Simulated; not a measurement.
# H4Sn: the cost of one run

The runs use an electronic-structure code, Gaussian basis; PBE0-D4/def2-TZVP structures, single points in def2-TZVPP, no counterpoise correction.

Levels: SPW92, PBE-D4, BLYP-D4, r2SCAN-D4, B97M-V, PBE0-D4, B3LYP-D4, r2SCAN0-D4, BHLYP-D4, CAM-B3LYP-D4, wB97X-V, wB97M-V, B2PLYP, PBE-QIDH, RPA on PBE, Hartree-Fock, MP2, CCSD, CCSD(T).

Cores are frozen in the correlated methods. Filled d shells of the heavier atoms are correlated. Core potentials replace the inner electrons past krypton, and spin-orbit coupling is left out. B3LYP uses VWN-RPA correlation. B2PLYP carries no dispersion term here.

**1. The system as given**

The complex: 8 atoms, charge 0, spin multiplicity 1.

Atoms are counted from 1 here; the program's logs count them from 0.

Bond lengths: Sn1–H2 1.704 Å, Sn1–H3 1.701 Å, Sn1–H4 1.710 Å, Sn1–H5 1.703 Å, H6–S7 1.342 Å, S7–H8 1.341 Å. Angles: H2–Sn1–H3 110.3°, H2–Sn1–H4 108.6°, H2–Sn1–H5 109.8°, H3–Sn1–H4 108.9°, H3–Sn1–H5 110.5°, H4–Sn1–H5 108.7°, H6–S7–H8 92.3°.

As a file:

```csv
atom,x (Å),y (Å),z (Å)
Sn1,-1.2625,-0.7094,-0.0026
H2,-0.1477,-1.1260,1.2174
H3,-0.6976,-1.2317,-1.5199
H4,-2.7499,-1.4832,0.3323
H5,-1.5129,0.9755,-0.0059
H6,2.6122,0.4088,0.4185
S7,2.0984,1.0892,-0.6173
H8,1.6601,2.0768,0.1777
```

Its parts: SnH₄ holds atoms 1, 2, 3, 4, 5; H₂S holds atoms 6, 7, 8. Each part counts its atoms afresh in its own runs.

**2. Relaxing SnH₄ alone**

Input file relax-a/in.yaml:

```yaml
crystal:
  periodic: [false, false, false]
  atoms:
    - {symbol: Sn, position_ang: [-1.262540, -0.709426, -0.002624]}
    - {symbol: H, position_ang: [-0.147725, -1.125965, 1.217414]}
    - {symbol: H, position_ang: [-0.697592, -1.231700, -1.519913]}
    - {symbol: H, position_ang: [-2.749902, -1.483164, 0.332297]}
    - {symbol: H, position_ang: [-1.512907, 0.975499, -0.005882]}
basis:
  gaussian: {orbitals: def2-TZVP}
hamiltonian: {xc: pbe0, dispersion: d4}
relax: {f_tol: 0.005, max_steps: 200}
```

Command:

```bash
> dft run in.yaml --threads 2 --pin off --events-out ev --progress --plain --max-ram 4352MiB
```

**Question.** How long does this run take on 2 threads of Intel Xeon 6975P-C, shared host?

About 1.7 s.
